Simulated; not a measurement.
# Si2F: the cost of one run

Computed with an electronic-structure code (DFT PBE+D3(BJ), scalar-relativistic, plane waves, PAW, unless a step's input says otherwise).

3 further runs of the same task are left out: 1 that didn't finish, 2 set aside as unsound or not needed.

### Step 1. The starting structure

Symmetry: P-3m1, No. 164, trigonal system. The conventional cell has a = 3.767 Å, b = 3.767 Å, c = 28.000 Å, α = 90.00°, β = 90.00°, γ = 120.00°. Around Si (site symmetry 3m) lie 3 Si at 2.22 Å.

Structure file:

```cif
data_structure
_symmetry_space_group_name_H-M 'P 1'
_symmetry_Int_Tables_number 1
_cell_length_a 3.7675
_cell_length_b 3.7675
_cell_length_c 28.0000
_cell_angle_alpha 90.000
_cell_angle_beta 90.000
_cell_angle_gamma 120.000
_cell_volume 344.18
loop_
_atom_site_label
_atom_site_type_symbol
_atom_site_fract_x
_atom_site_fract_y
_atom_site_fract_z
_atom_site_occupancy
Si1 Si 0.33333 0.66667 0.50793 1
Si2 Si 0.66667 0.33333 0.49207 1
```

### Step 5. Plan of the scan

Atoms count from 1 in the order of the input.

F is moved over the surface cell; relaxed at each place: the height of the adsorbate's atoms; substrate rigid; the origin of the map has the adsorbate above Si1.

The axes are (1) position of F3 along the first surface vector, from above Si1: 6 values from 0.000 to 0.833, periodic; (2) position of F3 along the second surface vector, from above Si1: 6 values from 0.000 to 0.833, periodic.

Relaxed at each point: the height of the adsorbate's atoms; substrate rigid. Points are written as (first, second).

The two vectors of the plane (Å): (3.848, 0.000, 0.000); (-1.924, 3.332, 0.000).

(The set-up runs are not shown.)

### Step 6. Grid point (0/6, 0/6) of the map's two axes

input.yaml

```yaml
crystal:
  lattice:
    - [3.847525477, 0.0, 0.0]
    - [-1.9237627385, 3.3320548047, 0.0]
    - [0.0, 0.0, 15.9707979058]
  atoms:
    - { symbol: Si, position: [0.3333333333, 0.6666666667, 0.2799357886] }
    - { symbol: Si, position: [0.6666666667, 0.3333333333, 0.250457117] }
    - { symbol: F, position: [0.3333333333, 0.6666666667, 0.3851277777], spin: 1.0 }
basis:
  ecutwfc: 420
kpoints:
  mp_grid: { grid: [9, 9, 1] }
hamiltonian:
  xc: pbe
  pseudopotentials: { kind: paw, paw: { folder: soft_1 } }
  dispersion: d3bj
scf:
  occupations: { method: gaussian, width: 0.1 }
output:
  forces: true
  eigenvalues: true
  populations: true
magnetization:
  spin_polarized: true
relax:
  adjacent_minimum: "off"
  f_tol: 0.025
  max_steps: 16
  constraints: [{ sites: [0, 1] }, { sites: [2], fix: xy }]
efield:
  axis: 3
  dipole_correction: true
  ramp_width: 0.04
```

Launch:

```sh
$ dft run input.yaml --threads 1 --pin off --max-ram 3072MiB --backend cpu --events-out ev --progress --plain --runs-dir out
```

What time and memory should one allow on 1 thread of Intel Xeon Platinum 8488C (Sapphire Rapids), shared host?

About 28 s, with a peak of 0.45 GiB.
